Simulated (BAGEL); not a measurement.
**B2P2H6 (SMILES BPBP): HF/6-31G(d) (density fitting with qzvpp-jkfit, spherical functions)**

Aim: the vertical singlet–triplet gap of B2P2H6 at HF/6-31G* (density fitting with qzvpp-jkfit, spherical functions), from 2 runs. 

The results are computed with BAGEL 1.2.2.

### Step 1. The structure to begin with

B2P2H6 has 10 atoms, charge 0, and is taken as a singlet. SMILES: `BPBP`. Geometry: relaxed at GFN2-xTB. This is one conformer, not always the lowest.

Bond lengths: B1–P2 1.798 Å, P2–B3 1.812 Å, B3–P4 1.885 Å, B1–H5 1.168 Å, B1–H6 1.170 Å, P2–H7 1.377 Å, B3–H8 1.173 Å, P4–H9 1.383 Å, P4–H10 1.385 Å. Some angles: B1–P2–B3 123.3°, P2–B3–P4 123.0°, B1–P2–H7 115.0°, B3–P2–H7 113.4°, P2–B1–H5 120.7°, P2–B1–H6 117.9°, P2–B3–H8 117.7°, P4–B3–H8 118.6°, B3–P4–H9 99.1°, B3–P4–H10 100.4°.

### Step 2. A single-point energy at HF/6-31G(d) (density fitting with qzvpp-jkfit, spherical functions)

Contents of job.json:

```json
{ "bagel": [

{
  "title": "molecule",
  "basis": "6-31gs.json",
  "df_basis": "qzvpp-jkfit",
  "angstrom": true,
  "geometry": [
    { "atom": "B", "xyz": [   -1.539920,   -0.280620,   -1.770220 ] },
    { "atom": "P", "xyz": [    0.044050,   -0.262260,   -0.919050 ] },
    { "atom": "B", "xyz": [    0.209190,   -0.417920,    0.878540 ] },
    { "atom": "P", "xyz": [    1.765700,    0.086200,    1.815540 ] },
    { "atom": "H", "xyz": [   -1.649170,    0.186760,   -2.834970 ] },
    { "atom": "H", "xyz": [   -2.437990,   -0.815410,   -1.245130 ] },
    { "atom": "H", "xyz": [    1.001670,    0.548600,   -1.487180 ] },
    { "atom": "H", "xyz": [   -0.626570,   -1.006690,    1.454000 ] },
    { "atom": "H", "xyz": [    1.175780,    0.674760,    2.918790 ] },
    { "atom": "H", "xyz": [    2.057270,    1.286590,    1.189660 ] }
  ]
},
{
  "title": "hf"
},
{
  "title": "print",
  "file": "orbitals.molden",
  "orbitals": true
}

]}
```

The basis set 6-31G* is read from a file made from the Basis Set Exchange's data (not shown).

Launch:

```console
BAGEL_NUM_THREADS=1 BAGEL job.json > job.out
```

The log of the run:

```text
* using 1 threads per process

  ===============================================================
  ===============================================================

  *** Geometry ***

  { "atom" : "B", "xyz" : [     -2.910027,     -0.530295,     -3.345231 ] },
  { "atom" : "P", "xyz" : [      0.083242,     -0.495600,     -1.736753 ] },
  { "atom" : "B", "xyz" : [      0.395312,     -0.789754,      1.660200 ] },
  { "atom" : "P", "xyz" : [      3.336689,      0.162894,      3.430873 ] },
  { "atom" : "H", "xyz" : [     -3.116480,      0.352925,     -5.357317 ] },
  { "atom" : "H", "xyz" : [     -4.607133,     -1.540902,     -2.352955 ] },
  { "atom" : "H", "xyz" : [      1.892882,      1.036704,     -2.810363 ] },
  { "atom" : "H", "xyz" : [     -1.184046,     -1.902368,      2.747662 ] },
  { "atom" : "H", "xyz" : [      2.221902,      1.275112,      5.515714 ] },
  { "atom" : "H", "xyz" : [      3.887677,      2.431303,      2.248132 ] },

  Number of auxiliary basis functions:      514

  Since a DF basis is specified, we compute 2- and 3-index integrals:
    o Being stored without compression. Storage requirement is 0.024 GB

  Number of basis functions:       76
  Number of electrons      :       46

    * METHOD: MOLECULE                             0.28

  *** RHF ***

  === Nuclear Repulsion ===
   169.2429743270

      * DIIS with orbital gradients will be used.

  === RHF iteration (6-31gs.json) ===
      0       -734.18925395          0.01045821           0.06
      1       -734.26231851          0.00309587           0.06
      2       -734.26986838          0.00098934           0.06
      3       -734.27068925          0.00024334           0.06
      4       -734.27077141          0.00010227           0.06
      5       -734.27078667          0.00003553           0.06
      6       -734.27078863          0.00001261           0.06
      7       -734.27078888          0.00000453           0.06
      8       -734.27078891          0.00000162           0.06
      9       -734.27078891          0.00000046           0.06
     10       -734.27078891          0.00000015           0.06
     11       -734.27078891          0.00000007           0.06
     12       -734.27078891          0.00000003           0.06
     13       -734.27078891          0.00000001           0.06
     14       -734.27078891          0.00000000           0.05
    * SCF iteration converged.

    * Permanent dipole moment:
           (    0.174315,    -0.382018,     0.063890) a.u.

    * METHOD: HF                                   1.00

    * METHOD: PRINT                                0.01

  ===============================================================
```

Run time: 1.5 s. Hardware: 1 thread of Intel Xeon at 2.60GHz (Ice Lake), shared host; peak memory 0.12 GiB.

### Step 3. The triplet, same level

Contents of hf.json:

```json
{ "bagel": [

{
  "title": "molecule",
  "basis": "6-31gs.json",
  "df_basis": "qzvpp-jkfit",
  "angstrom": true,
  "geometry": [
    { "atom": "B", "xyz": [      -1.539920,      -0.280620,      -1.770220 ] },
    { "atom": "P", "xyz": [       0.044050,      -0.262260,      -0.919050 ] },
    { "atom": "B", "xyz": [       0.209190,      -0.417920,       0.878540 ] },
    { "atom": "P", "xyz": [       1.765700,       0.086200,       1.815540 ] },
    { "atom": "H", "xyz": [      -1.649170,       0.186760,      -2.834970 ] },
    { "atom": "H", "xyz": [      -2.437990,      -0.815410,      -1.245130 ] },
    { "atom": "H", "xyz": [       1.001670,       0.548600,      -1.487180 ] },
    { "atom": "H", "xyz": [      -0.626570,      -1.006690,       1.454000 ] },
    { "atom": "H", "xyz": [       1.175780,       0.674760,       2.918790 ] },
    { "atom": "H", "xyz": [       2.057270,       1.286590,       1.189660 ] }
  ]
},

{ "title": "uhf", "nopen": 2 },

{ "title": "print", "file": "orbitals.molden", "orbitals": true }

]}
```

The basis set 6-31G* is read from a file made from the Basis Set Exchange's data (not shown).

Launch:

```console
BAGEL_NUM_THREADS=1 BAGEL hf.json > hf.out
```

The log of the run:

```text
* using 1 threads per process

  ===============================================================
  ===============================================================

  *** Geometry ***

  { "atom" : "B", "xyz" : [     -2.910027,     -0.530295,     -3.345231 ] },
  { "atom" : "P", "xyz" : [      0.083242,     -0.495600,     -1.736753 ] },
  { "atom" : "B", "xyz" : [      0.395312,     -0.789754,      1.660200 ] },
  { "atom" : "P", "xyz" : [      3.336689,      0.162894,      3.430873 ] },
  { "atom" : "H", "xyz" : [     -3.116480,      0.352925,     -5.357317 ] },
  { "atom" : "H", "xyz" : [     -4.607133,     -1.540902,     -2.352955 ] },
  { "atom" : "H", "xyz" : [      1.892882,      1.036704,     -2.810363 ] },
  { "atom" : "H", "xyz" : [     -1.184046,     -1.902368,      2.747662 ] },
  { "atom" : "H", "xyz" : [      2.221902,      1.275112,      5.515714 ] },
  { "atom" : "H", "xyz" : [      3.887677,      2.431303,      2.248132 ] },

  Number of auxiliary basis functions:      514

  Since a DF basis is specified, we compute 2- and 3-index integrals:
    o Being stored without compression. Storage requirement is 0.024 GB

  Number of basis functions:       76
  Number of electrons      :       46

    * METHOD: MOLECULE                             0.28

  *** Open-shell HF ***

  === Nuclear Repulsion ===
   169.2429743270

      * DIIS with orbital gradients will be used.

  === UHF iteration (6-31gs.json) ===
      0       -734.01572237          0.02348060           0.12
      1       -734.11452006          0.00846670           0.11
      2       -734.13002369          0.00327510           0.12
      3       -734.13493880          0.00202743           0.12
      4       -734.13894242          0.00149176           0.12
      5       -734.14274579          0.00123547           0.12
      6       -734.14671256          0.00120116           0.12
      7       -734.14697325          0.00043066           0.12
      8       -734.14740539          0.00022023           0.11
      9       -734.14748016          0.00024423           0.12
     10       -734.14755276          0.00011123           0.12
     11       -734.14757386          0.00008146           0.12
     12       -734.14759975          0.00007355           0.12
     13       -734.14764167          0.00006574           0.12
     14       -734.14766554          0.00005512           0.13
     15       -734.14770218          0.00004562           0.12
     16       -734.14772039          0.00003451           0.12
     17       -734.14773320          0.00002194           0.12
     18       -734.14773925          0.00001055           0.12
     19       -734.14773963          0.00000639           0.12
     20       -734.14773954          0.00000602           0.12
     21       -734.14773978          0.00000275           0.11
     22       -734.14773985          0.00000097           0.12
     23       -734.14773986          0.00000039           0.12
     24       -734.14773986          0.00000019           0.12
     25       -734.14773986          0.00000010           0.12
     26       -734.14773986          0.00000004           0.12
     27       -734.14773986          0.00000002           0.12
     28       -734.14773986          0.00000001           0.12
     29       -734.14773986          0.00000001           0.12
    * SCF iteration converged.

    * S^2 (UHF) is 2.0185

    * Permanent dipole moment:
           (   -0.550308,    -0.324066,     0.322590) a.u.

    * METHOD: UHF                                  3.67

    * METHOD: PRINT                                0.01

  ===============================================================
```

Wall time 4.2 s (1 thread of Intel Xeon at 2.60GHz (Ice Lake), shared host); peak memory 0.12 GiB.

### Step 4. Outcome

Level: HF/6-31G* (density fitting with qzvpp-jkfit, spherical functions).

| quantity | value |
| --- | --- |
| singlet: total energy | -734.27079 Eh |
| singlet: dipole moment | 1.08 D |
| singlet: HOMO energy | -9.15 eV |
| singlet: LUMO energy | 1.54 eV |
| singlet: HOMO–LUMO gap | 10.69 eV |
| triplet: total energy | -734.14774 Eh |
| triplet: dipole moment | 1.82 D |
| triplet: ⟨S²⟩ | 2.018 |
| vertical energy of the triplet above the singlet | 3.348 eV |

In words: At this shape the triplet lies 3.35 eV (323 kJ/mol) above the singlet.
